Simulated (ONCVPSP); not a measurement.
# Oxygen: generating and testing an ONCV potential

Do these settings give a usable potential? It is generated, then checked for transferability, scattering, ghosts and hardness.

The numbers are computed with ONCVPSP 4.0.1.1 (patched build) (LDA (Perdew-Wang 92), scalar-relativistic, spin-unpolarised reference atom).

### 1 Settings

The settings as typed:

```
element                 : oxygen (O, Z = 8)
type                    : optimised norm-conserving Vanderbilt (ONCV)
frozen core             : [He]
valence charge          : 6
reference configuration : 2s2 2p4
partial waves           : 2s: rc 0.60 bohr, ncon 3, nbas 7, qcut 11.9 1/bohr, 1 projector; 2p: rc 1.30 bohr, ncon 5, nbas 10, qcut 8.8 1/bohr, 2 projectors, debl 2.4 Ha; d scattering state at 0.28 Ha: rc 1.40 bohr, ncon 3, nbas 7, qcut 7.6 1/bohr, 2 projectors, debl 2.6 Ha
local potential         : polynomial inside 0.55 bohr (lpopt 1, dvloc0 0 Ha)
core correction         : polynomial model core, fcfact 0.75
```

The outer shells as boxes (Hund's rule for the drawing; the calculation is spin-unpolarised):

```
[He] core
2s [↑↓]
2p [↑↓][↑ ][↑ ]
```

An earlier all-electron run gives the scale for the radii.

All-electron outer shells of the reference configuration (LDA (PZ), scalar-relativistic, ld1.x):

```csv
shell,level (eV),outermost node (bohr),outermost maximum (bohr)
1s,-510.89,–,0.13
2s,-23.75,0.28,0.88
2p,-9.20,–,0.82
```

### 2 The generation run

Input file O.dat:

```
# ATOM AND REFERENCE CONFIGURATION
# atsym  z   nc   nv     iexc    psfile
  O 8.00    1    2  -001012      upf
#
#   n    l    f
    1    0    2.00
    2    0    2.00
    2    1    4.00
#
# PSEUDOPOTENTIAL AND OPTIMIZATION
# lmax
    2
#
#   l,   rc,      ep,       ncon, nbas, qcut
    0    0.60    0.00    3    7   11.90
    1    1.30    0.00    5   10    8.80
    2    1.40    0.28    3    7    7.60
#
# LOCAL POTENTIAL
# lloc, lpopt,  rc(5),   dvloc0
    4    1    0.55    0.00
#
# VANDERBILT-KLEINMAN-BYLANDER PROJECTORs
# l, nproj, debl
    0    1    2.10
    1    2    2.40
    2    2    2.60
#
# MODEL CORE CHARGE
# icmod, fcfact, rcfact
    1    0.75    0.00
#
# LOG DERIVATIVE ANALYSIS
# epsh1, epsh2, depsh
   -2.00    5.00    0.02
#
# OUTPUT GRID
# rlmax, drl
    6.00    0.01
#
# TEST CONFIGURATIONS
# ncnf
    4
# nvcnf
#   n    l    f
    2
    2    0    2.00
    2    1    3.00
#
    2
    2    0    2.00
    2    1    2.00
#
    2
    2    0    2.00
    2    1    1.00
#
    2
    2    0    0.00
    2    1    6.00
#
```

Command:

```
$ oncvpsp.x < O.dat > O.out
```

The output, O.out (without the consistency checks and plot data):

```text
ONCVPSP  (Optimized Norm-Conservinng Vanderbilt PSeudopotential)
scalar-relativistic version 4.0.1.1, modified

#   n    l    f        energy (Ha)
    1    0    2.00    -1.8774045E+01
    2    0    2.00    -8.7292515E-01
    2    1    4.00    -3.3800406E-01

Reference configufation results
  iterations    24
  all-electron total energy (Ha)   -7.45263262D+01

Begin loop to  construct optimized pseudo wave functions
and semi-local pseudopoentials for all angular momenta

Calculating optimized projector #   1

 for l=   0

    Fraction of norm inside rc  0.112689
    Optimizing pswf for qcut=  11.88 a_B^-1,  ecut=  70.53 Ha
    Residual kinetic energy error=  4.36D-04 Ha

    Energy error per electron        Cutoff
         Ha          eV             Ha
         0.01000     0.27211       27.83
         0.00100     0.02721       41.08
         0.00010     0.00272      360.95

   Wellstate for l =  1  n =  4
     eigenvalue =   2.0620
     asymptotic potential =   2.5620
     half-point radius =  3.3983

Calculating optimized projector #   1

 for l=   1

    Fraction of norm inside rc  0.614266
    Optimizing pswf for qcut=   8.80 a_B^-1,  ecut=  38.69 Ha
    Residual kinetic energy error=  1.77D-04 Ha

    Energy error per electron        Cutoff
         Ha          eV             Ha
         0.01000     0.27211       26.09
         0.00100     0.02721       33.42
         0.00010     0.00272       51.38
         0.00001     0.00027      183.03

Calculating optimized projector #   2

 for l=   1

    Fraction of norm inside rc  0.086336
    Optimizing pswf for qcut=   8.80 a_B^-1,  ecut=  38.69 Ha
    Residual kinetic energy error=  3.33D-04 Ha

    Energy error per electron        Cutoff
         Ha          eV             Ha
         0.01000     0.27211       26.40
         0.00100     0.02721       35.00
         0.00010     0.00272       55.36
         0.00001     0.00027      184.74

   Wellstate for l =  2  n =  3
     eigenvalue =   0.2800
     asymptotic potential =   0.7800
     half-point radius =  8.0310

   Wellstate for l =  2  n =  4
     eigenvalue =   2.8800
     asymptotic potential =   3.3800
     half-point radius =  2.7474

Calculating optimized projector #   1

 for l=   2

    Fraction of norm inside rc  0.003835
    Optimizing pswf for qcut=   7.59 a_B^-1,  ecut=  28.80 Ha
    Residual kinetic energy error=  9.95D-08 Ha

    Energy error per electron        Cutoff
         Ha          eV             Ha
         0.01000     0.27211        1.02
         0.00100     0.02721        3.74
         0.00010     0.00272       10.13
         0.00001     0.00027       17.48

Calculating optimized projector #   2

 for l=   2

    Fraction of norm inside rc  0.223839
    Optimizing pswf for qcut=   7.59 a_B^-1,  ecut=  28.80 Ha
    Residual kinetic energy error=  7.66D-05 Ha

    Energy error per electron        Cutoff
         Ha          eV             Ha
         0.01000     0.27211       15.37
         0.00100     0.02721       22.34
         0.00010     0.00272       28.21
         0.00001     0.00027       49.08

Construct Vanderbilt / Kleinmman-Bylander projectors

B matrix Hermiticity error, ll=   1
   1   2   -1.0743E-04

  Orthonormal projector coefficients -3.4008E+00 -2.1083E+00

B matrix Hermiticity error, ll=   2
   1   2    1.0593E-05

  Orthonormal projector coefficients -9.8244E+00 -1.4982E+00

Model core correction analysis
  based on d2Exc/dn_idn_j

d2excae - all-electron derivatives

   -4.212386D-02   -3.560285D-02
   -3.560426D-02   -3.322925D-02

d2excps - pseudofunction derivatives with no core correction

   -4.302601D-02   -3.890833D-02
   -3.890924D-02   -3.610992D-02

rms 2nd derivative error    2.782140E-03

Polynomial model core charge

d2excps - pseudofunction derivatives with core correction

   -4.148185D-02   -3.712039D-02
   -3.712146D-02   -3.398033D-02

rms 2nd derivative error    1.181218E-03

Pseudoatom total energy  -15.739714

Diagnostic tests using Vanderbilt-Kleinman-Bylander pseudopotentials
  1 or more projectors used as specified by nproj input data

   l    rcore       rmatch      e in        delta e   norm test  slope test

   0   0.6031116   0.6214234  -0.8729252  -0.0001309   0.9999191   1.0001565

   1   1.3047798   1.3443958  -0.3380041  -0.0000042   1.0000367   1.0000493
   1   1.3047798   1.3443958   2.0619959   0.0000138   1.0001445   1.0001445

   2   1.4018870   1.4444513   0.2800000  -0.0000339   1.0000424   1.0000424
   2   1.4018870   1.4444513   2.8800000   0.0000197   1.0001588   1.0001588

 Testing for bound ghosts
   n   l    E NL Schr. Eq   E Basis Diag.   E Cutoff

   1   0       -0.873056       -0.473355    340.03

   2   1       -0.338008       -0.328526    293.26

 Testing for highly-localized positive-energy ghosts
       l    <radius>/rc     E Basis Diag.   E Cutoff

Test configuration 0

   n   l     f        eae           eps        diff
   1   0  2.0000  -18.77404474
   2   0  2.0000   -0.87292515   -0.87305606   -1.31D-04
   2   1  4.0000   -0.33800406   -0.33800828   -4.22D-06

    Total energies and differences
      AE_ref= -7.45263262D+01  AE_tst= -7.45263262D+01  dif=  0.00D+00
      PS_ref= -1.57397140D+01  PS_tst= -1.57397140D+01  dif= -1.78D-14
      PSP excitation error=  1.78D-14

Test configuration 1

   n   l     f        eae           eps        diff
   1   0  2.0000  -19.46682094
   2   0  2.0000   -1.44792827   -1.44806139   -1.33D-04
   2   1  3.0000   -0.90366975   -0.90211375    1.56D-03

    Total energies and differences
      AE_ref= -7.45263262D+01  AE_tst= -7.39168521D+01  dif=  6.09D-01
      PS_ref= -1.57397140D+01  PS_tst= -1.51307552D+01  dif=  6.09D-01
      PSP excitation error=  5.15D-04

Test configuration 2

   n   l     f        eae           eps        diff
   1   0  2.0000  -20.35414580
   2   0  2.0000   -2.13229951   -2.13041859    1.88D-03
   2   1  2.0000   -1.59331328   -1.58577037    7.54D-03

    Total energies and differences
      AE_ref= -7.45263262D+01  AE_tst= -7.26779270D+01  dif=  1.85D+00
      PS_ref= -1.57397140D+01  PS_tst= -1.38958155D+01  dif=  1.84D+00
      PSP excitation error=  4.50D-03

Test configuration 3

   n   l     f        eae           eps        diff
   1   0  2.0000  -21.42043782
   2   0  2.0000   -2.90719435   -2.89887075    8.32D-03
   2   1  1.0000   -2.39037665   -2.36843566    2.19D-02

    Total energies and differences
      AE_ref= -7.45263262D+01  AE_tst= -7.06945413D+01  dif=  3.83D+00
      PS_ref= -1.57397140D+01  PS_tst= -1.19262216D+01  dif=  3.81D+00
      PSP excitation error=  1.83D-02

Test configuration 4

   n   l     f        eae           eps        diff
   1   0  2.0000  -18.81777368
   2   1  6.0000   -0.36650064   -0.36745369   -9.53D-04

    Total energies and differences
      AE_ref= -7.45263262D+01  AE_tst= -7.34521217D+01  dif=  1.07D+00
      PS_ref= -1.57397140D+01  PS_tst= -1.46677212D+01  dif=  1.07D+00
      PSP excitation error=  2.21D-03
```

Run time: 3.9 s. Hardware: 1 thread of Neoverse-N1, shared host.

Partial waves on a coarse radial grid (AE all-electron, PS pseudo):

```csv
r (bohr),2s AE,2s PS,2p AE,2p PS
0.070,-0.3910,0.0558,0.0569,0.0240
0.140,-0.3893,0.1209,0.1762,0.0924
0.210,-0.2186,0.1993,0.3115,0.1960
0.280,0.0093,0.2931,0.4405,0.3225
0.350,0.2382,0.4026,0.5533,0.4580
0.420,0.4417,0.5202,0.6460,0.5881
0.490,0.6098,0.6346,0.7185,0.7005
0.560,0.7406,0.7425,0.7722,0.7872
0.630,0.8361,0.8362,0.8092,0.8459
0.700,0.9006,0.9007,0.8318,0.8782
0.770,0.9391,0.9391,0.8426,0.8878
0.840,0.9560,0.9560,0.8437,0.8795
0.910,0.9559,0.9559,0.8370,0.8598
0.980,0.9425,0.9425,0.8242,0.8352
1.050,0.9191,0.9191,0.8068,0.8105
1.120,0.8884,0.8884,0.7859,0.7866
1.190,0.8525,0.8525,0.7625,0.7625
1.260,0.8132,0.8132,0.7373,0.7373
1.330,0.7718,0.7718,0.7110,0.7109
1.400,0.7295,0.7295,0.6839,0.6839
1.470,0.6870,0.6870,0.6566,0.6566
1.540,0.6450,0.6450,0.6293,0.6293
1.610,0.6040,0.6040,0.6023,0.6022
1.680,0.5643,0.5643,0.5756,0.5756
1.750,0.5261,0.5261,0.5496,0.5496
1.820,0.4897,0.4896,0.5242,0.5242
```

Densities times 4π (e/bohr³); a dash where the program caps the true core:

```csv
r (bohr),pseudo valence,true core,model core
0.070,1.738,–,117.5
0.210,5.283,–,76.42
0.350,9.496,17.63,17.51
0.490,11.53,2.323,2.323
0.630,10.74,0.3159,0.3159
0.770,8.293,0.04418,0.04418
0.910,5.778,0.00634,0.00634
1.050,3.917,0.0009268,0.0009268
1.190,2.669,0.0001376,0.0001376
1.330,1.817,2.069e-05,2.069e-05
1.470,1.235,3.175e-06,3.175e-06
1.610,0.8412,4.931e-07,4.931e-07
1.750,0.5752,1e-07,1e-07
```

### 3 The configuration tests of the same run

Energies count from the reference configuration 2s2 2p4; the error is all-electron less pseudo.

| valence configuration | charge | ΔE all-electron (eV) | error AE − PS (meV) |
| --- | --- | --- | --- |
| 2s2 2p3 | +1 | 16.585 | +14 |
| 2s2 2p2 | +2 | 50.297 | +122 |
| 2s2 2p1 | +3 | 104.268 | +498 |
| 2s0 2p6 | 0 | 29.231 | +60 |

### 4 Logarithmic derivatives

Taken from the files of the generation run. The phase is arctan(r·R′/R) of the radial function R, unwrapped, with energies in Ha. A pole is an energy at which the radial function vanishes at the test radius. The pseudo phase is shifted by a multiple of π to meet the all-electron one at the reference energy. Levels narrower than the energy grid can be missing from the poles. The last column is the largest difference on the grid between −0.5 and +0.5 Ha.

| channel | radius (bohr) | reference (Ha) | poles AE | poles PS | window around the reference with phases within 0.05 rad (Ha) | largest difference near zero (rad) |
| --- | --- | --- | --- | --- | --- | --- |
| s | 0.61 | -0.87 | none | none | below 3.6 | 0.006 |
| p | 1.32 | -0.34 | 0.90 | 0.90 | the whole range | 0.000 |
| d | 1.42 | 0.28 | none | none | the whole range | 0.000 |

Phases (rad) along the scan:

```
E (Ha)    s AE    s PS    d AE    d PS
 -1.98   0.178   0.174   1.177   1.176
 -1.62   0.105   0.103   1.144   1.144
 -1.26   0.029   0.028   1.104   1.104
 -0.90  -0.048  -0.048   1.053   1.053
 -0.54  -0.126  -0.127   0.987   0.987
 -0.18  -0.204  -0.206   0.899   0.899
  0.18  -0.282  -0.286   0.775   0.775
  0.54  -0.357  -0.364   0.596   0.596
  0.90  -0.430  -0.441   0.335   0.335
  1.26  -0.500  -0.516  -0.016  -0.016
  1.62  -0.567  -0.587  -0.402  -0.402
  1.98  -0.629  -0.655  -0.728  -0.729
  2.34  -0.688  -0.719  -0.962  -0.962
  2.70  -0.743  -0.780  -1.123  -1.123
  3.06  -0.794  -0.837  -1.237  -1.237
  3.42  -0.842  -0.889  -1.321  -1.321
  3.78  -0.886  -0.939  -1.386  -1.386
  4.14  -0.927  -0.985  -1.438  -1.438
  4.50  -0.965  -1.028  -1.481  -1.482
  4.86  -1.001  -1.069  -1.519  -1.521
```

### 5 Convergence and ghost test

Read off the output, the cutoffs (Ha) at which the residual kinetic energy of the hardest occupied pseudo-wave falls to 1 and 0.1 mHa per electron: 41 Ha and 361 Ha.

The program's own ghost test: no bound ghost flagged; no localised positive-energy state flagged.

Cutoff (Ha) at which the first wave of each channel reaches a given error (Ha per electron):

| error | s | p | d |
| --- | --- | --- | --- |
| 1.0e-02 | 27.8 | 26.1 | 1.0 |
| 3.2e-03 | 34.3 | 29.8 | 1.9 |
| 1.0e-03 | 41.1 | 33.4 | 3.7 |
| 3.2e-04 | 125.8 | 36.7 | 6.7 |
| 1.0e-04 | 360.9 | 51.4 | 10.1 |
| 3.2e-05 | 511.4 | 125.3 | 13.9 |

### 6 Summary of results

```
                                                quantity                  value
  cutoffs for 1 and 0.1 mHa per electron, occupied waves       41 Ha and 361 Ha
                                            bound ghosts             none found
                                          GHOST(+) flags     none at low energy
                            largest test error (AE − PS)  +498 meV, for 2s2 2p1
largest phase difference near zero energy, channels read              0.006 rad
 rms error of d²Exc/dn², without and with the model core      2.78 and 1.18 mHa
```

What this shows: The worst unpolarised test, 2s2 2p1, is off by 498 meV on 104.3 eV; by total energies transferability rates as poor. That test lies far up in energy; among those under 40 eV, nearer to bonding, the largest error is 60 meV. By its cutoff, 41 Ha for the looser tolerance, it is hard. The tighter tolerance needs 361 Ha, and converged work needs a cutoff nearer that. At the looser tolerance the 2s wave is the slowest; 2p needs 33 Ha. It is free of bound ghosts as far as tested. Near zero energy the phases of the channels with partial waves agree within 0.006 rad. All of this concerns the isolated atom, not yet a solid.
